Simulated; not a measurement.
# CuF (P4/mmm): convergence with wavefunction cutoff

Aim: find how far wavefunction cutoff must go before the results for CuF settle, at PBE. This setting moves, with any that are tied to it; all else stays.

Program: an electronic-structure code. These are calculated values, not measurements. Logs are shortened: lines on timing, memory, paths and dates and some standing lists are left out, and cuts for length are marked.

## (1) Starting point

The structure is tetragonal, space group P4/mmm (No. 123). The conventional cell has a = 2.471 Å, b = 2.471 Å, c = 3.417 Å, α = 90.00°, β = 90.00°, γ = 90.00°. Cu (site symmetry 4/mmm) has 8 F at 2.44 Å and 4 Cu at 2.47 Å as nearest neighbours. F (site symmetry 4/mmm) is surrounded by 8 Cu at 2.44 Å and 4 F at 2.47 Å.

The cell was built by a generator and needn't be a form met in nature.

## (2) With wavefunction cutoff 200 eV

Input file input.yaml:

```yaml
crystal:
  lattice:
    - [2.47100655, 0.0, 0.0]
    - [0.0, 2.47100655, 0.0]
    - [0.0, 0.0, 3.41650139]
  atoms:
    - { symbol: Cu, position: [0.0, 0.0, 0.0] }
    - { symbol: F, position: [0.5, 0.5, 0.5] }
hamiltonian:
  xc: pbe
  pseudopotentials: { kind: paw }
kpoints:
  mp_grid: { grid: [9, 9, 7] }
scf:
  occupations: { method: cold, width: 0.05 }
output:
  forces: true
  stress: true
  eigenvalues: true
basis:
  ecutwfc: "200 eV"
```

Potentials or basis: built-in PAW.

On the command line:

```sh
dft run input.yaml --threads 2 --pin off --max-ram 5632MiB --backend cpu --events-out ev --progress --plain --runs-dir out
```

Wall time 0.56 s (2 threads of Arm Neoverse V1, shared host); peak memory 0.25 GiB.

Results:

* Free energy: -7406.8603 eV
* Pressure: -18.6 GPa
* Band gap on the k mesh: 0.57 eV, indirect (least direct gap 0.86 eV)

## (3) With wavefunction cutoff 250 eV

input.yaml, as its differences from that of step 2:

```diff
@@ -20,2 +20,2 @@
 basis:
-  ecutwfc: "200 eV"
+  ecutwfc: "250 eV"
```

Potentials or basis: built-in PAW.

On the command line:

```sh
dft run input.yaml --threads 2 --pin off --max-ram 5632MiB --backend cpu --events-out ev --progress --plain --runs-dir out
```

It took 0.62 s on 2 threads of Arm Neoverse V1, shared host; peak memory 0.25 GiB.

What came out:

```yaml
Free_energy: -7426.6841 eV
Pressure: 9.8 GPa
Band_gap_on_the_k_mesh: none (metal or under the smearing width)
```

## (4) With wavefunction cutoff 300 eV

input.yaml, as its differences from that of step 3:

```diff
@@ -20,2 +20,2 @@
 basis:
-  ecutwfc: "250 eV"
+  ecutwfc: "300 eV"
```

On the command line:

```sh
dft run input.yaml --threads 2 --pin off --max-ram 5632MiB --backend cpu --events-out ev --progress --plain --runs-dir out
```

Run time: 0.62 s. Hardware: 2 threads of Arm Neoverse V1, shared host; peak memory 0.26 GiB.

What came out:

- Free energy: -7431.0557 eV
- Pressure: 5.0 GPa
- Band gap on the k mesh: none (metal or under the smearing width)

## (5) With wavefunction cutoff 350 eV

input.yaml, as its differences from that of step 4:

```diff
@@ -20,2 +20,2 @@
 basis:
-  ecutwfc: "300 eV"
+  ecutwfc: "350 eV"
```

On the command line:

```sh
dft run input.yaml --threads 2 --pin off --max-ram 5632MiB --backend cpu --events-out ev --progress --plain --runs-dir out
```

It took 0.72 s on 2 threads of Arm Neoverse V1, shared host; peak memory 0.27 GiB.

Results:

```
Free energy            : -7431.8080 eV
Pressure               : 4.2 GPa
Band gap on the k mesh : none (metal or under the smearing width)
```

## (6) With wavefunction cutoff 400 eV

input.yaml, as its differences from that of step 5:

```diff
@@ -20,2 +20,2 @@
 basis:
-  ecutwfc: "350 eV"
+  ecutwfc: "400 eV"
```

Potentials or basis: built-in PAW.

On the command line:

```sh
dft run input.yaml --threads 2 --pin off --max-ram 5632MiB --backend cpu --events-out ev --progress --plain --runs-dir out
```

Wall time 0.78 s (2 threads of Arm Neoverse V1, shared host); peak memory 0.27 GiB.

It converged, with:

```
Free energy            : -7431.9170 eV
Pressure               : 4.4 GPa
Band gap on the k mesh : none (metal or under the smearing width)
```

## (7) With wavefunction cutoff 450 eV

input.yaml, as its differences from that of step 6:

```diff
@@ -20,2 +20,2 @@
 basis:
-  ecutwfc: "400 eV"
+  ecutwfc: "450 eV"
```

On the command line:

```sh
dft run input.yaml --threads 2 --pin off --max-ram 5632MiB --backend cpu --events-out ev --progress --plain --runs-dir out
```

It took 0.83 s on 2 threads of Arm Neoverse V1, shared host; peak memory 0.28 GiB.

The run converged. Its results:

- Free energy: -7431.9325 eV
- Pressure: 4.4 GPa
- Band gap on the k mesh: none (metal or under the smearing width)

## (8) With wavefunction cutoff 500 eV

input.yaml, as its differences from that of step 7:

```diff
@@ -20,2 +20,2 @@
 basis:
-  ecutwfc: "450 eV"
+  ecutwfc: "500 eV"
```

On the command line:

```sh
dft run input.yaml --threads 2 --pin off --max-ram 5632MiB --backend cpu --events-out ev --progress --plain --runs-dir out
```

It took 0.95 s on 2 threads of Arm Neoverse V1, shared host; peak memory 0.29 GiB.

Results (log left out):

| Quantity | Value |
| --- | --- |
| Free energy | -7431.9352 eV |
| Pressure | 4.4 GPa |
| Band gap on the k mesh | none (metal or under the smearing width) |

## (9) With wavefunction cutoff 600 eV

input.yaml, as its differences from that of step 8:

```diff
@@ -20,2 +20,2 @@
 basis:
-  ecutwfc: "500 eV"
+  ecutwfc: "600 eV"
```

Potentials or basis: built-in PAW.

On the command line:

```sh
dft run input.yaml --threads 2 --pin off --max-ram 5632MiB --backend cpu --events-out ev --progress --plain --runs-dir out
```

Wall time 1.1 s (2 threads of Arm Neoverse V1, shared host); peak memory 0.3 GiB.

It converged, with:

| Quantity | Value |
| --- | --- |
| Free energy | -7431.9364 eV |
| Pressure | 4.4 GPa |
| Band gap on the k mesh | none (metal or under the smearing width) |

## (10) With wavefunction cutoff 800 eV

input.yaml, as its differences from that of step 9:

```diff
@@ -20,2 +20,2 @@
 basis:
-  ecutwfc: "600 eV"
+  ecutwfc: "800 eV"
```

Potentials or basis: built-in PAW.

On the command line:

```sh
dft run input.yaml --threads 2 --pin off --max-ram 5632MiB --backend cpu --events-out ev --progress --plain --runs-dir out
```

The program printed:

```text
Warning: RAYON_NUM_THREADS=2 ignored (pool sized by the plan → 2); use --threads N
Engine: dft, aarch64-unknown-linux-gnu
Pseudopotentials: kind: paw
Pseudopotential: Cu, paw, valence charge 19, recommended cutoff 420 eV (normal), Cu.paw
Pseudopotential: F, paw, valence charge 7, recommended cutoff 420 eV (normal), F.paw
Functional definition: PBE
  parameter kappa = 0.804
  parameter beta = 0.06672455060314922
  exchange = pbe_x(kappa = kappa, mu = beta*pi^2/3)
  correlation = pbe_c(beta = beta)
Crystal: 2 atoms, lattice volume = 20.861 Å³
Basis set: ecut = 800 eV, 1059 PW (Γ), exchange–correlation on 48×48×64 points (8 copies of the dense FFT grid, shifted against one another)
Bands: 17, of which v1, the nominal top of the filled ones, is band 13 counted from 1 (12 counted from 0)
Symmetry: 16 space group operations
Space group: P4/mmm (ITA 123), of the structure as read, at distance tolerance 2.8e-5 Å
k-points: 60 of 567
Non-local potential: Cu, projectors of the file, l = 0: 3, l = 1: 2, l = 2: 3, l = 3: 1
Non-local potential: F, projectors of the file, l = 0: 2, l = 1: 2, l = 2: 1
PAW form: soft (Blöchl's): semilocal exchange-correlation on the pseudo side does not see the compensation charge
PAW one-centre angular grid: Cu, 590 points (default); XC on 64 Gauss nodes
PAW one-centre angular grid: F, 110 points (default); XC on 64 Gauss nodes
Initial density: superposition of atomic densities (neutral atoms: chi_scale 0, normalization atom), corrected by the library's trained network
Initial wavefunctions: pseudopotential atomic-orbital guess
Functional: x = pbe(κ = 0.804, μ = 0.2195149727645171), c = pbe(β = 0.06672455060314922)
SCF iter   1: F=—  HF=-7431.941573 eV  |F-HF|=—  |Δ(HF+E_count)|=         —  Δρ=1.12e-2  dr2=2.10e-2  ethr=1.77e-3  ⟨swp⟩=5.6  Hψ=4430  notcnv=0
preconditioner: auto → none  [insulator: Δε(μ)=0.181 eV  Ē_g=14.785 eV  σ=0.050 eV  W_gap=0.58  n_scr=6 (ndim 8)  ℏωp=34.5 eV  f_vac=0.004  D(μ)=1.29/eV (n_scr^D=14)  ε∞_Penn≈6.4]
SCF iter   2: F=—  HF=-7431.937910 eV  |F-HF|=—  |Δ(HF+E_count)|=   3.66e-3  S|Δr|=    0.00e0  Δρ=3.54e-3  dr2=2.39e-3  ethr=8.07e-5  ⟨swp⟩=2.0  Hψ=1729  notcnv=0
SCF iter   3: F=—  HF=-7431.937243 eV  |F-HF|=—  |Δ(HF+E_count)|=   6.68e-4  S|Δr|=    0.00e0  Δρ=1.72e-3  dr2=3.54e-4  ethr=9.19e-6  ⟨swp⟩=2.1  Hψ=1478  notcnv=0
SCF iter   4: F=—  HF=-7431.937144 eV  |F-HF|=—  |Δ(HF+E_count)|=   9.83e-5  S|Δr|=    0.00e0  Δρ=2.62e-4  dr2=4.06e-6  ethr=1.36e-6  ⟨swp⟩=2.0  Hψ=1319  notcnv=0
SCF iter   5: F=—  HF=-7431.937144 eV  |F-HF|=—  |Δ(HF+E_count)|=   4.88e-7  S|Δr|=    0.00e0  Δρ=5.38e-5  dr2=1.35e-7  ethr=1.56e-8  ⟨swp⟩=2.3  Hψ=1586  notcnv=0
SCF iter   6: F=-7431.937144 eV  HF=-7431.937144 eV  |F-HF|=2.47e-10  |Δ(HF+E_count)|=   1.28e-7  S|Δr|=    0.00e0  Δρ=1.73e-6  dr2=1.65e-10  ethr=3.85e-10  ⟨swp⟩=5.0  Hψ=4139  notcnv=0
SCF 1 converged in 6 iterations: F = -7431.937144 eV  dr2 = 1.65e-10
SCF converged after 6 iterations
Stability not checked: this state was not tested for a lower state beside it, because cold or Methfessel-Paxton smearing, or corrected tetrahedra, fill the levels in a way that the test cannot read (fill_not_monotonic; see scf.lower_state_search)
Free energy (F): -7431.937144 eV
Harris-Foulkes:  -7431.937144 eV  (|F-HF|=2.47e-10)
Internal energy: -7431.936787 eV  (E = F + TS)
E sigma→0 (E₀):  -7431.937025 eV
Entropy (-TS):   -0.000357 eV (-0.179 meV/atom)
Fermi energy:    10.793824 eV
--- Per-component energies (eV) ---
  E_band       = -435.822399
  E_kinetic    = 505.461087
  E_local      = -4965.676049  (includes V_loc(G=0)·N_el)
  E_nonlocal   = 481.926386
  E_hartree    = 2151.316819
  E_xc         = -166.262470
  E_vxc        = -213.720642  (∫ρ·V_xc dr)
  E_paw        = -1878.654820  (= ΣΔE_a)
  E_vpaw       = -546.447498  (= ΣTr[D̂ρ^β])
  E_aug_tail   = 0.000146  (compensation charges beyond the density's cutoff)
  E_ewald      = -3560.047885
  E_smearing   = -0.000357  (= −TS)
  E_closure    = 0.000000  (closes the sum)
  Σ components = -7431.937144   (vs F -7431.937144, Δ=0.00e0)
--- Forces (eV/Å), atoms counted from 1 ---
  atom   1  Cu     0.00000000     0.00000000     0.00000000
  atom   2  F      0.00000000    -0.00000000     0.00000000
  max |Σ_I F_I| component: 3.35e-30 eV/Å
--- Stress (GPa, compression-positive) ---
       12.007730       0.000000       0.000000
        0.000000      12.007730       0.000000
        0.000000       0.000000     -10.856526
  P = ⅓ Tr σ = 4.3863 GPa (43.863 kbar)
--- Band table (eV; the first three rows and the last of 60) ---
  k-point 0: bands = ["-100.1697", "-57.6043", "-57.6043", "-57.4715", "-12.5349", "5.6550", "7.1113", "8.1431", "8.1431", "8.1769", "9.9629", "10.1995", "10.1995", "10.4083", "22.5501", "24.6366", "30.3315"]
  k-point 1: bands = ["-100.1697", "-57.6043", "-57.6043", "-57.4718", "-12.5105", "4.7427", "7.9728", "8.0871", "8.0871", "8.1830", "10.2766", "10.2766", "10.3413", "10.4089", "20.9207", "26.3283", "30.4560"]
  k-point 2: bands = ["-100.1697", "-57.6043", "-57.6043", "-57.4723", "-12.4548", "3.6747", "7.9731", "7.9731", "8.1968", "8.7176", "10.4102", "10.4385", "10.4385", "11.5958", "18.6772", "28.8361", "30.6162"]
  k-point 59: bands = ["-100.1547", "-57.6798", "-57.6797", "-57.4578", "-11.2417", "5.3535", "5.3749", "5.5244", "9.7665", "10.1499", "10.1930", "10.2630", "10.7522", "17.1451", "18.1464", "20.4058", "24.3061"]
```

Run time: 1.4 s. Hardware: 2 threads of Arm Neoverse V1, shared host; peak memory 0.33 GiB.

Results:

```
Free energy            : -7431.9371 eV
Pressure               : 4.4 GPa
Band gap on the k mesh : none (metal or under the smearing width)
```

## (11) The series at a glance

```tsv
wavefunction cutoff	energy less the tightest run, at zero smearing (meV/atom)	pressure (GPa)	gap on the mesh (eV)	SCF cycles	CPU time (s)	peak memory (GiB)
200 eV	12538.34	-18.62	0.568	8	0.96	0.25
250 eV	2626.42	9.78	0.000	8	1.1	0.25
300 eV	440.73	5.00	0.000	6	1.1	0.26
350 eV	64.56	4.23	0.000	6	1.3	0.27
400 eV	10.10	4.36	0.000	6	1.4	0.27
450 eV	2.31	4.41	0.000	6	1.5	0.28
500 eV	0.99	4.39	0.000	6	1.7	0.29
600 eV	0.37	4.39	0.000	6	1.9	0.3
800 eV	0.00	4.39	0.000	6	2.6	0.33
```

Against the tightest run, the energy stays within 1 meV/atom from 500 eV on; the pressure stays within 0.1 GPa from 400 eV on; the gap on the mesh stays within 0.01 eV from 250 eV on. The tightest run that finished is the yardstick and may itself not be fully converged.

Caveats: the run has no spin polarisation; semilocal functionals often make such compounds metallic where correlation or magnetic order opens a gap, which also shifts bond lengths.
